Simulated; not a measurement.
# NaH: what a guessed cell relaxes into, part 2 of 3

The task: take a trial cell of NaH to zero force and stress.

DFT PBE, scalar-relativistic, plane waves, PAW.

### 4 Relaxation on the finer mesh

The end of the coarse run is made exact in the group found at a tolerance of 0.06 Å and reduced to its primitive cell.

File input.yaml:

```yaml
crystal:
  lattice:
    - [3.7221499529, 0.0, 0.0]
    - [-1.8610749764, 3.2234764159, 0.0]
    - [0.0, 0.0, 4.4301853524]
  atoms:
    - { symbol: Na, position: [0.3333333333, 0.6666666667, 0.5] }
    - { symbol: H, position: [0.0, 0.0, 0.5] }
basis:
  ecutwfc: 420
kpoints:
  mp_grid: { grid: [9, 9, 6] }
hamiltonian:
  xc: pbe
scf:
  occupations: { method: gaussian, width: 0.02 }
output:
  forces: true
  stress: true
  eigenvalues: true
relax:
  adjacent_minimum: "off"
  f_tol: 0.01
  max_steps: 80
  cell: { stress_tol: 0.05 }
```

Command:

```console
$ dft run input.yaml --threads 1 --pin off --max-ram 2048MiB --backend cpu --events-out ev --progress --plain --runs-dir out
```

The log of the run:

```text
Warning: RAYON_NUM_THREADS=1 ignored (pool sized by the plan → 1); use --threads N
Engine: dft, aarch64-unknown-linux-gnu
Pseudopotentials: kind: paw
Pseudopotential: Na, paw, valence charge 9, recommended cutoff 420 eV (normal), Na.paw
Pseudopotential: H, paw, valence charge 1, recommended cutoff 420 eV (normal), H.paw
Functional definition: PBE
  parameter kappa = 0.804
  parameter beta = 0.06672455060314922
  exchange = pbe_x(kappa = kappa, mu = beta*pi^2/3)
  correlation = pbe_c(beta = beta)
Crystal: 2 atoms, lattice volume = 53.155 Å³
Basis set: ecut = 420 eV, 1035 PW (Γ), exchange–correlation on 50×50×60 points (8 copies of the dense FFT grid, shifted against one another)
Bands: 9, of which v1, the nominal top of the filled ones, is band 5 counted from 1 (4 counted from 0)
Symmetry: 12 space group operations
Space group: P-6m2 (ITA 187), of the structure as read, at distance tolerance 3.8e-5 Å
k-points: 48 of 486 (time reversal used)
Non-local potential: Na, projectors of the file, l = 0: 3, l = 1: 2, l = 2: 1
Non-local potential: H, projectors of the file, l = 0: 2, l = 1: 1
PAW form: soft (Blöchl's): semilocal exchange-correlation on the pseudo side does not see the compensation charge
PAW one-centre angular grid: Na, 110 points (default); XC on 64 Gauss nodes
PAW one-centre angular grid: H, 110 points (default); XC on 64 Gauss nodes
Initial density: superposition of atomic densities (neutral atoms: chi_scale 0, normalization atom), corrected by the library's trained network
Initial wavefunctions: pseudopotential atomic-orbital guess
Functional: x = pbe(κ = 0.804, μ = 0.2195149727645171), c = pbe(β = 0.06672455060314922)
SCF iter   1: F=—  HF=-1502.395052 eV  |F-HF|=—  |Δ(HF+E_count)|=         —  Δρ=7.04e-4  dr2=4.11e-4  ethr=1.77e-3  ⟨swp⟩=6.1  Hψ=2864  notcnv=0
preconditioner: auto → none  [insulator: Δε(μ)=2.648 eV  Ē_g=8.495 eV  σ=0.020 eV  W_gap=1.00  n_scr=8 (ndim 8)  ℏωp=7.2 eV  f_vac=0.351  D(μ)=0.00/eV (n_scr^D=0)  ε∞_Penn≈1.7]
SCF iter   2: F=—  HF=-1502.395159 eV  |F-HF|=—  |Δ(HF+E_count)|=   1.07e-4  Δρ=4.65e-4  dr2=1.47e-4  ethr=4.11e-6  ⟨swp⟩=2.0  Hψ=1208  notcnv=0
SCF iter   3: F=—  HF=-1502.396011 eV  |F-HF|=—  |Δ(HF+E_count)|=   8.52e-4  Δρ=3.11e-4  dr2=2.11e-5  ethr=1.47e-6  ⟨swp⟩=2.0  Hψ=832  notcnv=0
SCF iter   4: F=—  HF=-1502.396164 eV  |F-HF|=—  |Δ(HF+E_count)|=   1.53e-4  Δρ=6.96e-5  dr2=1.21e-6  ethr=2.11e-7  ⟨swp⟩=2.0  Hψ=825  notcnv=0
iter 5 did not close the SCF: its close was put off for the readings that it lacked (scf_convergence_deferred on its scf_iter line)
SCF iter   5: F=-1502.396166 eV  HF=-1502.396165 eV  |F-HF|=3.95e-7  |Δ(HF+E_count)|=   1.05e-6  Δρ=1.14e-5  dr2=4.82e-8  ethr=1.21e-8  ⟨swp⟩=2.0  Hψ=659  notcnv=0
SCF iter   6: F=-1502.396166 eV  HF=-1502.396166 eV  |F-HF|=1.79e-9  |Δ(HF+E_count)|=   4.70e-7  Δρ=7.94e-7  dr2=2.53e-10  ethr=4.82e-10  ⟨swp⟩=2.6  Hψ=1840  notcnv=0
SCF 1 converged in 6 iterations: F = -1502.396166 eV  dr2 = 2.53e-10
relax step   1: F+E_penalty+E_count = -1502.39616569 eV  Δ(F+E_penalty+E_count) = +0.000e0 eV  max|allowed force component| = 9.225e-18 eV/Å  Δτ_max = 0.0000 Å  P = +0.068 GPa  Ω = 53.155 Å³  (6 SCF iters, dr2 threshold 1.00e-7 eV, accepted)
Crystal: 2 atoms, lattice volume = 53.409 Å³
Initial density: handed on by an earlier stage of this run
Initial wavefunctions: those handed on with the density
iter 1 solved again at ethr=2.45e-7 eV; its pass at ethr=3.10e-3 eV (dr2=2.45e-5 eV) is discarded
SCF iter   1: F=—  HF=-1502.396265 eV  |F-HF|=—  |Δ(HF+E_count)|=         —  Δρ=1.38e-4  dr2=2.03e-5  ethr=2.45e-7  ⟨swp⟩=2.0  Hψ=3808  notcnv=0
preconditioner: auto → none  [insulator: Δε(μ)=2.676 eV  Ē_g=8.486 eV  σ=0.020 eV  W_gap=1.00  n_scr=8 (ndim 8)  ℏωp=7.2 eV  f_vac=0.365  D(μ)=0.00/eV (n_scr^D=0)  ε∞_Penn≈1.7]
SCF iter   2: F=—  HF=-1502.396423 eV  |F-HF|=—  |Δ(HF+E_count)|=   1.58e-4  Δρ=4.99e-5  dr2=2.52e-6  ethr=2.03e-7  ⟨swp⟩=2.0  Hψ=484  notcnv=0
SCF iter   3: F=—  HF=-1502.396430 eV  |F-HF|=—  |Δ(HF+E_count)|=   6.36e-6  Δρ=1.91e-5  dr2=2.32e-7  ethr=2.52e-8  ⟨swp⟩=2.0  Hψ=484  notcnv=0
SCF iter   4: F=-1502.396431 eV  HF=-1502.396431 eV  |F-HF|=7.71e-9  |Δ(HF+E_count)|=   8.89e-7  Δρ=7.37e-6  dr2=1.26e-8  ethr=1.07e-9  ⟨swp⟩=6.0  Hψ=2028  notcnv=0
SCF 2 converged in 4 iterations: F = -1502.396431 eV  dr2 = 1.26e-8
relax step   2: F+E_penalty+E_count = -1502.39643068 eV  Δ(F+E_penalty+E_count) = -2.650e-4 eV  max|allowed force component| = 1.384e-17 eV/Å  Δτ_max = 0.0000 Å  P = +0.067 GPa  Ω = 53.409 Å³  energy of the carried Pulay correction = -5.743e-5 eV  (4 SCF iters, dr2 threshold 1.07e-7 eV, accepted)
Crystal: 2 atoms, lattice volume = 56.064 Å³
Basis set: ecut = 420 eV, 1095 PW (Γ), exchange–correlation on 50×50×60 points (8 copies of the dense FFT grid, shifted against one another)
iter 1 solved again at ethr=2.97e-5 eV; its pass at ethr=3.10e-3 eV (dr2=2.97e-3 eV) is discarded
SCF iter   1: F=—  HF=-1502.399233 eV  |F-HF|=—  |Δ(HF+E_count)|=         —  Δρ=1.55e-3  dr2=2.96e-3  ethr=2.97e-5  ⟨swp⟩=1.9  Hψ=4036  notcnv=0
preconditioner: auto → none  [insulator: Δε(μ)=2.642 eV  Ē_g=8.321 eV  σ=0.020 eV  W_gap=1.00  n_scr=8 (ndim 8)  ℏωp=7.0 eV  f_vac=0.399  D(μ)=0.00/eV (n_scr^D=0)  ε∞_Penn≈1.7]
SCF iter   2: F=—  HF=-1502.397582 eV  |F-HF|=—  |Δ(HF+E_count)|=   1.65e-3  Δρ=4.97e-4  dr2=2.47e-4  ethr=2.96e-5  ⟨swp⟩=2.0  Hψ=670  notcnv=0
SCF iter   3: F=—  HF=-1502.397842 eV  |F-HF|=—  |Δ(HF+E_count)|=   2.60e-4  Δρ=2.03e-4  dr2=2.86e-5  ethr=2.47e-6  ⟨swp⟩=2.0  Hψ=669  notcnv=0
SCF iter   4: F=—  HF=-1502.398111 eV  |F-HF|=—  |Δ(HF+E_count)|=   2.69e-4  Δρ=2.70e-5  dr2=1.85e-7  ethr=2.86e-7  ⟨swp⟩=2.0  Hψ=657  notcnv=0
SCF iter   5: F=-1502.398111 eV  HF=-1502.398111 eV  |F-HF|=1.44e-7  |Δ(HF+E_count)|=   3.79e-7  Δρ=4.33e-6  dr2=7.68e-9  ethr=9.39e-10  ⟨swp⟩=5.6  Hψ=2197  notcnv=0
SCF 3 converged in 5 iterations: F = -1502.398111 eV  dr2 = 7.68e-9
relax step   3: F+E_penalty+E_count = -1502.39811116 eV  Δ(F+E_penalty+E_count) = -1.680e-3 eV  max|allowed force component| = 1.615e-17 eV/Å  Δτ_max = 0.0000 Å  P = +0.032 GPa  Ω = 56.064 Å³  energy of the carried Pulay correction = -6.395e-4 eV  (5 SCF iters, dr2 threshold 9.39e-8 eV, accepted)
Crystal: 2 atoms, lattice volume = 58.269 Å³
Basis set: ecut = 420 eV, 1169 PW (Γ), exchange–correlation on 50×50×60 points (8 copies of the dense FFT grid, shifted against one another)
iter 1 solved again at ethr=2.17e-5 eV; its pass at ethr=3.10e-3 eV (dr2=2.17e-3 eV) is discarded
SCF iter   1: F=—  HF=-1502.399245 eV  |F-HF|=—  |Δ(HF+E_count)|=         —  Δρ=1.26e-3  dr2=2.16e-3  ethr=2.17e-5  ⟨swp⟩=1.8  Hψ=3937  notcnv=0
preconditioner: auto → none  [insulator: Δε(μ)=2.663 eV  Ē_g=8.225 eV  σ=0.020 eV  W_gap=1.00  n_scr=8 (ndim 8)  ℏωp=6.9 eV  f_vac=0.410  D(μ)=0.00/eV (n_scr^D=0)  ε∞_Penn≈1.7]
SCF iter   2: F=—  HF=-1502.397884 eV  |F-HF|=—  |Δ(HF+E_count)|=   1.36e-3  Δρ=3.96e-4  dr2=1.77e-4  ethr=2.16e-5  ⟨swp⟩=2.0  Hψ=670  notcnv=0
SCF iter   3: F=—  HF=-1502.398018 eV  |F-HF|=—  |Δ(HF+E_count)|=   1.34e-4  Δρ=1.65e-4  dr2=1.98e-5  ethr=1.77e-6  ⟨swp⟩=2.0  Hψ=668  notcnv=0
SCF iter   4: F=—  HF=-1502.398262 eV  |F-HF|=—  |Δ(HF+E_count)|=   2.43e-4  Δρ=2.16e-5  dr2=1.22e-7  ethr=1.98e-7  ⟨swp⟩=2.0  Hψ=658  notcnv=0
SCF iter   5: F=—  HF=-1502.398262 eV  |F-HF|=—  |Δ(HF+E_count)|=   4.95e-7  Δρ=3.52e-6  dr2=5.97e-9  ethr=1.92e-10  ⟨swp⟩=5.9  Hψ=2198  notcnv=0
SCF iter   6: F=-1502.398262 eV  HF=-1502.398262 eV  |F-HF|=1.66e-9  |Δ(HF+E_count)|=   9.03e-8  Δρ=4.42e-7  dr2=6.34e-11  ethr=5.97e-11  ⟨swp⟩=2.6  Hψ=1738  notcnv=0
SCF 4 converged in 6 iterations: F = -1502.398262 eV  dr2 = 6.34e-11
relax step   4: F+E_penalty+E_count = -1502.39826226 eV  Δ(F+E_penalty+E_count) = -1.511e-4 eV  max|allowed force component| = 2.308e-17 eV/Å  Δτ_max = 0.0000 Å  P = -0.007 GPa  Ω = 58.269 Å³  energy of the carried Pulay correction = -1.104e-3 eV  (6 SCF iters, dr2 threshold 1.92e-8 eV, accepted)
Basis set: ecut = 420 eV, 1169 PW (Γ), exchange–correlation on 50×50×72 points (8 copies of the dense FFT grid, shifted against one another)
Initial wavefunctions: pseudopotential atomic-orbital guess (no wavefunctions were taken with the density)
iter 1 solved again at ethr=1.67e-6 eV; its pass at ethr=3.10e-3 eV (dr2=1.67e-4 eV) is discarded
SCF iter   1: F=—  HF=-1502.396235 eV  |F-HF|=—  |Δ(HF+E_count)|=         —  Δρ=5.39e-4  dr2=1.08e-4  ethr=1.67e-6  ⟨swp⟩=2.0  Hψ=3927  notcnv=0
preconditioner: auto → none  [insulator: Δε(μ)=2.527 eV  Ē_g=8.175 eV  σ=0.020 eV  W_gap=1.00  n_scr=8 (ndim 8)  ℏωp=6.9 eV  f_vac=0.403  D(μ)=0.00/eV (n_scr^D=0)  ε∞_Penn≈1.7]
SCF iter   2: F=—  HF=-1502.396610 eV  |F-HF|=—  |Δ(HF+E_count)|=   3.75e-4  Δρ=3.28e-4  dr2=3.53e-5  ethr=1.08e-6  ⟨swp⟩=2.4  Hψ=699  notcnv=0
SCF iter   3: F=—  HF=-1502.397443 eV  |F-HF|=—  |Δ(HF+E_count)|=   8.34e-4  Δρ=2.31e-4  dr2=1.59e-5  ethr=3.53e-7  ⟨swp⟩=2.0  Hψ=668  notcnv=0
SCF iter   4: F=—  HF=-1502.399689 eV  |F-HF|=—  |Δ(HF+E_count)|=   2.25e-3  Δρ=6.81e-5  dr2=3.12e-6  ethr=1.59e-7  ⟨swp⟩=2.0  Hψ=669  notcnv=0
SCF iter   5: F=—  HF=-1502.400086 eV  |F-HF|=—  |Δ(HF+E_count)|=   3.96e-4  Δρ=2.68e-5  dr2=8.13e-7  ethr=3.12e-8  ⟨swp⟩=2.0  Hψ=657  notcnv=0
SCF iter   6: F=—  HF=-1502.400087 eV  |F-HF|=—  |Δ(HF+E_count)|=   1.49e-6  Δρ=1.25e-5  dr2=1.79e-7  ethr=8.13e-9  ⟨swp⟩=1.8  Hψ=472  notcnv=0
SCF iter   7: F=—  HF=-1502.400087 eV  |F-HF|=—  |Δ(HF+E_count)|=   1.77e-8  Δρ=4.14e-6  dr2=2.26e-8  ethr=1.79e-9  ⟨swp⟩=1.9  Hψ=475  notcnv=0
SCF iter   8: F=—  HF=-1502.400087 eV  |F-HF|=—  |Δ(HF+E_count)|=   1.69e-8  Δρ=1.11e-6  dr2=1.58e-9  ethr=2.26e-10  ⟨swp⟩=2.0  Hψ=480  notcnv=0
SCF iter   9: F=—  HF=-1502.400087 eV  |F-HF|=—  |Δ(HF+E_count)|=  2.04e-10  Δρ=3.15e-7  dr2=1.35e-10  ethr=1.58e-11  ⟨swp⟩=1.9  Hψ=477  notcnv=0
SCF iter  10: F=-1502.400087 eV  HF=-1502.400087 eV  |F-HF|=9.09e-13  |Δ(HF+E_count)|=  9.09e-13  Δρ=2.83e-8  dr2=1.14e-12  ethr=1.00e-12  ⟨swp⟩=3.5  Hψ=1606  notcnv=0
the search or the solves at the SCF's close seem to have found levels that the self-consistency loop had missed (the run counts 3). By its estimate they hold under 1e-12 electrons; where the run keeps them, the occupations were computed again with them
SCF 5 converged in 10 iterations: F = -1502.400087 eV  dr2 = 1.14e-12
relax step   5: F+E_penalty+E_count = -1502.40008723 eV  Δ(F+E_penalty+E_count) = -1.825e-3 eV  max|allowed force component| = 2.770e-17 eV/Å  Δτ_max = 0.0000 Å  P = +0.023 GPa  Ω = 58.269 Å³  stress off target by 6.73e-2 GPa  SCF on the basis re-selected at this cell (its energy is not comparable with the rows above)  (10 SCF iters)
basis re-selected at this cell: Δ(F+E_penalty+E_count) = -1.825e-3 eV, ΔP = +0.030 GPa vs the last step (what re-selecting the basis moved, of the pressure what is left beyond the Pulay correction that the steps carried, after the strain that the cell walked since its last selection, with what the two solves' SCF thresholds leave and, on support functions, any second-order correction that the steps lacked; it is no measure of the basis error at this ecutwfc). The dense FFT grid was sized anew with the basis: this SCF ran on 25×25×36 points, the steps before it on 25×25×30, so part of this shift can come from that change (see relax.cell in the input reference). This SCF's stress stands 6.73e-2 GPa from its target on what of the cell is left free (relax.cell.stress_tol is 5.00e-2 GPa) and its largest allowed force component is 2.77e-17 eV/Å (relax.f_tol is 1.00e-2 eV/Å): not within both, so this SCF does not close the relaxation
Crystal: 2 atoms, lattice volume = 59.938 Å³
Basis set: ecut = 420 eV, 1181 PW (Γ), exchange–correlation on 50×50×72 points (8 copies of the dense FFT grid, shifted against one another)
iter 1 solved again at ethr=1.23e-5 eV; its pass at ethr=3.10e-3 eV (dr2=1.23e-3 eV) is discarded
SCF iter   1: F=—  HF=-1502.400758 eV  |F-HF|=—  |Δ(HF+E_count)|=         —  Δρ=9.18e-4  dr2=1.23e-3  ethr=1.23e-5  ⟨swp⟩=1.3  Hψ=3931  notcnv=0
preconditioner: auto → none  [insulator: Δε(μ)=2.696 eV  Ē_g=8.166 eV  σ=0.020 eV  W_gap=1.00  n_scr=8 (ndim 8)  ℏωp=6.8 eV  f_vac=0.417  D(μ)=0.00/eV (n_scr^D=0)  ε∞_Penn≈1.7]
SCF iter   2: F=—  HF=-1502.400058 eV  |F-HF|=—  |Δ(HF+E_count)|=   7.00e-4  Δρ=2.95e-4  dr2=1.07e-4  ethr=1.23e-5  ⟨swp⟩=2.0  Hψ=666  notcnv=0
SCF iter   3: F=—  HF=-1502.400131 eV  |F-HF|=—  |Δ(HF+E_count)|=   7.28e-5  Δρ=1.21e-4  dr2=1.09e-5  ethr=1.07e-6  ⟨swp⟩=2.0  Hψ=664  notcnv=0
SCF iter   4: F=—  HF=-1502.400272 eV  |F-HF|=—  |Δ(HF+E_count)|=   1.41e-4  Δρ=1.46e-5  dr2=6.10e-8  ethr=1.09e-7  ⟨swp⟩=2.0  Hψ=653  notcnv=0
SCF iter   5: F=-1502.400272 eV  HF=-1502.400272 eV  |F-HF|=2.86e-8  |Δ(HF+E_count)|=   1.13e-7  Δρ=2.84e-6  dr2=4.06e-9  ethr=1.13e-10  ⟨swp⟩=5.7  Hψ=2174  notcnv=0
SCF 6 converged in 5 iterations: F = -1502.400272 eV  dr2 = 4.06e-9
relax step   6: F+E_penalty+E_count = -1502.40027170 eV  Δ(F+E_penalty+E_count) = -1.845e-4 eV  max|allowed force component| = 1.847e-17 eV/Å  Δτ_max = 0.0000 Å  P = +0.015 GPa  Ω = 59.938 Å³  energy of the carried Pulay correction = -3.667e-4 eV  (5 SCF iters, dr2 threshold 1.13e-8 eV, accepted)
Crystal: 2 atoms, lattice volume = 62.469 Å³
Basis set: ecut = 420 eV, 1241 PW (Γ), exchange–correlation on 50×50×72 points (8 copies of the dense FFT grid, shifted against one another)
iter 1 solved again at ethr=2.86e-5 eV; its pass at ethr=3.10e-3 eV (dr2=2.86e-3 eV) is discarded
SCF iter   1: F=—  HF=-1502.399915 eV  |F-HF|=—  |Δ(HF+E_count)|=         —  Δρ=1.34e-3  dr2=2.85e-3  ethr=2.86e-5  ⟨swp⟩=1.8  Hψ=3989  notcnv=0
preconditioner: auto → none  [insulator: Δε(μ)=2.696 eV  Ē_g=8.054 eV  σ=0.020 eV  W_gap=1.00  n_scr=8 (ndim 8)  ℏωp=6.6 eV  f_vac=0.440  D(μ)=0.00/eV (n_scr^D=0)  ε∞_Penn≈1.7]
SCF iter   2: F=—  HF=-1502.399982 eV  |F-HF|=—  |Δ(HF+E_count)|=   6.65e-5  Δρ=4.29e-4  dr2=2.88e-4  ethr=2.85e-5  ⟨swp⟩=2.1  Hψ=672  notcnv=0
SCF iter   3: F=—  HF=-1502.399816 eV  |F-HF|=—  |Δ(HF+E_count)|=   1.65e-4  Δρ=1.78e-4  dr2=2.08e-5  ethr=2.88e-6  ⟨swp⟩=2.0  Hψ=669  notcnv=0
SCF iter   4: F=—  HF=-1502.399969 eV  |F-HF|=—  |Δ(HF+E_count)|=   1.53e-4  Δρ=2.59e-5  dr2=2.95e-7  ethr=2.08e-7  ⟨swp⟩=2.0  Hψ=654  notcnv=0
SCF iter   5: F=—  HF=-1502.399971 eV  |F-HF|=—  |Δ(HF+E_count)|=   1.84e-6  Δρ=5.28e-6  dr2=1.77e-8  ethr=2.95e-9  ⟨swp⟩=2.0  Hψ=672  notcnv=0
SCF iter   6: F=—  HF=-1502.399971 eV  |F-HF|=—  |Δ(HF+E_count)|=   7.36e-8  Δρ=6.96e-7  dr2=7.63e-10  ethr=1.77e-10  ⟨swp⟩=3.0  Hψ=626  notcnv=0
SCF iter   7: F=-1502.399971 eV  HF=-1502.399971 eV  |F-HF|=2.07e-11  |Δ(HF+E_count)|=  5.33e-10  Δρ=6.19e-8  dr2=2.39e-12  ethr=1.00e-12  ⟨swp⟩=4.0  Hψ=1790  notcnv=0
the search or the solves at the SCF's close seem to have found levels that the self-consistency loop had missed (the run counts 1). By its estimate they hold under 1e-12 electrons; where the run keeps them, the occupations were computed again with them
SCF 7 converged in 7 iterations: F = -1502.399971 eV  dr2 = 2.39e-12
relax step   7: F+E_penalty+E_count = -1502.39997092 eV  Δ(F+E_penalty+E_count) = +3.008e-4 eV  max|allowed force component| = 1.741e-17 eV/Å  Δτ_max = 0.0000 Å  P = -0.003 GPa  Ω = 62.469 Å³  energy of the carried Pulay correction = -9.945e-4 eV  (7 SCF iters, accepted)
iter 1 solved again at ethr=1.55e-6 eV; its pass at ethr=3.10e-3 eV (dr2=1.55e-4 eV) is discarded
SCF iter   1: F=—  HF=-1502.397900 eV  |F-HF|=—  |Δ(HF+E_count)|=         —  Δρ=4.40e-4  dr2=9.53e-5  ethr=1.55e-6  ⟨swp⟩=2.0  Hψ=3912  notcnv=0
preconditioner: auto → none  [insulator: Δε(μ)=2.551 eV  Ē_g=7.998 eV  σ=0.020 eV  W_gap=1.00  n_scr=8 (ndim 8)  ℏωp=6.6 eV  f_vac=0.433  D(μ)=0.00/eV (n_scr^D=0)  ε∞_Penn≈1.7]
SCF iter   2: F=—  HF=-1502.399019 eV  |F-HF|=—  |Δ(HF+E_count)|=   1.12e-3  Δρ=2.58e-4  dr2=2.16e-5  ethr=9.53e-7  ⟨swp⟩=2.3  Hψ=692  notcnv=0
SCF iter   3: F=—  HF=-1502.399505 eV  |F-HF|=—  |Δ(HF+E_count)|=   4.86e-4  Δρ=1.78e-4  dr2=1.13e-5  ethr=2.16e-7  ⟨swp⟩=2.0  Hψ=665  notcnv=0
SCF iter   4: F=—  HF=-1502.400804 eV  |F-HF|=—  |Δ(HF+E_count)|=   1.30e-3  Δρ=7.03e-5  dr2=5.66e-6  ethr=1.13e-7  ⟨swp⟩=2.2  Hψ=680  notcnv=0
SCF iter   5: F=—  HF=-1502.401134 eV  |F-HF|=—  |Δ(HF+E_count)|=   3.30e-4  Δρ=2.11e-5  dr2=5.69e-7  ethr=5.66e-8  ⟨swp⟩=2.0  Hψ=662  notcnv=0
SCF iter   6: F=—  HF=-1502.401137 eV  |F-HF|=—  |Δ(HF+E_count)|=   2.34e-6  Δρ=6.50e-6  dr2=4.60e-8  ethr=5.69e-9  ⟨swp⟩=1.9  Hψ=477  notcnv=0
SCF iter   7: F=—  HF=-1502.401137 eV  |F-HF|=—  |Δ(HF+E_count)|=   5.45e-8  Δρ=1.53e-6  dr2=2.67e-9  ethr=4.60e-10  ⟨swp⟩=2.0  Hψ=480  notcnv=0
SCF iter   8: F=—  HF=-1502.401137 eV  |F-HF|=—  |Δ(HF+E_count)|=   2.94e-8  Δρ=6.50e-7  dr2=5.32e-10  ethr=2.67e-11  ⟨swp⟩=2.0  Hψ=480  notcnv=0
SCF iter   9: F=—  HF=-1502.401137 eV  |F-HF|=—  |Δ(HF+E_count)|=  3.87e-11  Δρ=2.02e-7  dr2=5.44e-11  ethr=5.32e-12  ⟨swp⟩=2.0  Hψ=478  notcnv=0
SCF iter  10: F=-1502.401137 eV  HF=-1502.401137 eV  |F-HF|=6.82e-13  |Δ(HF+E_count)|=  8.41e-12  Δρ=2.92e-8  dr2=1.22e-12  ethr=1.00e-12  ⟨swp⟩=5.1  Hψ=1363  notcnv=0
the search or the solves at the SCF's close seem to have found levels that the self-consistency loop had missed (the run counts 4). By its estimate they hold under 1e-12 electrons; where the run keeps them, the occupations were computed again with them
SCF 8 converged in 10 iterations: F = -1502.401137 eV  dr2 = 1.22e-12
relax step   8: F+E_penalty+E_count = -1502.40113659 eV  Δ(F+E_penalty+E_count) = -1.166e-3 eV  max|allowed force component| = 1.740e-17 eV/Å  Δτ_max = 0.0000 Å  P = +0.001 GPa  Ω = 62.469 Å³  stress off target by 2.08e-2 GPa  SCF on the basis re-selected at this cell (its energy is not comparable with the rows above)  (10 SCF iters)
basis re-selected at this cell: Δ(F+E_penalty+E_count) = -1.166e-3 eV, ΔP = +0.004 GPa vs the last step (what re-selecting the basis moved, of the pressure what is left beyond the Pulay correction that the steps carried, after the strain that the cell walked since its last selection, with what the two solves' SCF thresholds leave and, on support functions, any second-order correction that the steps lacked; it is no measure of the basis error at this ecutwfc). This SCF's stress stands 2.08e-2 GPa from its target on what of the cell is left free (relax.cell.stress_tol is 5.00e-2 GPa) and its largest allowed force component is 1.74e-17 eV/Å (relax.f_tol is 1.00e-2 eV/Å): within both
SCF converged after 10 iterations
Free energy (F): -1502.401137 eV
Harris-Foulkes:  -1502.401137 eV  (|F-HF|=6.82e-13)
Internal energy: -1502.401137 eV  (E = F + TS)
E sigma→0 (E₀):  -1502.401137 eV
Fermi energy:    -0.746275 eV
--- Per-component energies (eV) ---
  E_band       = -256.658251
  E_kinetic    = 133.820305
  E_local      = -1685.906744  (includes V_loc(G=0)·N_el)
  E_nonlocal   = 116.594584
  E_hartree    = 640.306639
  E_xc         = -47.836961
  E_vxc        = -61.476870  (∫ρ·V_xc dr)
  E_paw        = -263.573050  (= ΣΔE_a)
  E_vpaw       = -40.301699  (= ΣTr[D̂ρ^β])
  E_aug_tail   = -0.001120  (compensation charges beyond the density's cutoff)
  E_ewald      = -395.804789
  E_smearing   = -0.000000  (= −TS)
  E_closure    = -0.000000  (closes the sum)
  Σ components = -1502.401137   (vs F -1502.401137, Δ=0.00e0)
--- Forces (eV/Å), atoms counted from 1 ---
  atom   1  Na    -0.00000000     0.00000000    -0.00000000
  atom   2  H     -0.00000000     0.00000000    -0.00000000
  max |Σ_I F_I| component: 3.50e-17 eV/Å
--- Stress (GPa, compression-positive) ---
       -0.008913       0.000000      -0.000000
        0.000000      -0.008913      -0.000000
       -0.000000      -0.000000       0.020825
  P = ⅓ Tr σ = 0.0010 GPa (0.010 kbar)
--- Band table (eV; the first three rows and the last of 48) ---
  k-point 0: bands = ["-52.4343", "-24.4303", "-24.3050", "-24.3050", "-4.0088", "2.5770", "3.5735", "8.5440", "10.5822"]
  k-point 1: bands = ["-52.4343", "-24.4303", "-24.3050", "-24.3050", "-3.9581", "1.7597", "4.5435", "8.7393", "10.6463"]
  k-point 2: bands = ["-52.4343", "-24.4305", "-24.3050", "-24.3050", "-3.8485", "0.9438", "5.6504", "9.4696", "10.7892"]
  k-point 47: bands = ["-52.4327", "-24.4264", "-24.3310", "-24.3252", "-2.1302", "3.5515", "4.6667", "4.9912", "5.3224"]
--- Relaxed structure (6 steps of the walk, 6 accepted, 2 SCFs on fresh bases) ---
  F+E_penalty+E_count = -1502.40113659 eV   max|allowed force component| = 1.740e-17 eV/Å   (the final SCF, on the basis selected at the relaxed cell)
  cell:  # Å, volume = 62.4692 Å³
    - [3.7288290818911247, -2.8919257311385983e-11, -1.1903139492990832e-17]
    - [-1.8644145409205175, 3.2292607113023784, 5.9515697464154635e-18]
    - [-1.4167380384121626e-17, -6.505182612939396e-33, 5.1878862132936465]
  atoms:
    - { symbol: Na, position: [0.3333333333333333, 0.6666666666666665, 0.49999999999999994] }
    - { symbol: H, position: [3.851859888774472e-33, -2.775557561562891e-17, 0.49999999999999994] }
```

Run time: 22 s. Hardware: 1 thread of Arm Neoverse V2, shared host; peak memory 0.38 GiB.

Step by step:

| step | energy from step 1 (eV/cell) | largest force component (eV/Å) | pressure (GPa) | volume (Å³) |
| --- | --- | --- | --- | --- |
| 1 | 0.0000 | 0.0000 | 0.07 | 53.15 |
| 2 | -0.0003 | 0.0000 | 0.07 | 53.41 |
| 3 | -0.0019 | 0.0000 | 0.03 | 56.06 |
| 4 | -0.0021 | 0.0000 | -0.01 | 58.27 |
| 5 | -0.0039 | 0.0000 | 0.02 | 58.27 |
| 6 | -0.0041 | 0.0000 | 0.02 | 59.94 |
| 7 | -0.0038 | 0.0000 | 0.00 | 62.47 |
| 8 | -0.0050 | 0.0000 | 0.00 | 62.47 |

Step 1 is the start. Steps 5, 8 each repeat the geometry before them on a plane-wave basis chosen anew, so the energy can jump there without any move.

|  | before | after | change |
| --- | --- | --- | --- |
| a (Å) | 3.722 | 3.729 | +0.2 % |
| b (Å) | 3.722 | 3.729 | +0.2 % |
| c (Å) | 4.430 | 5.188 | +17.1 % |
| volume (Å³/atom) | 26.58 | 31.23 | +17.5 % |
| shortest distance (Å) | 2.149 | 2.153 | +0.2 % |
| space group (0.01 Å) | P-6m2 | P-6m2 | same |

The run keeps the 12 symmetry operations of the start, so it could not have lowered the symmetry.

[end of part 2 of 3]
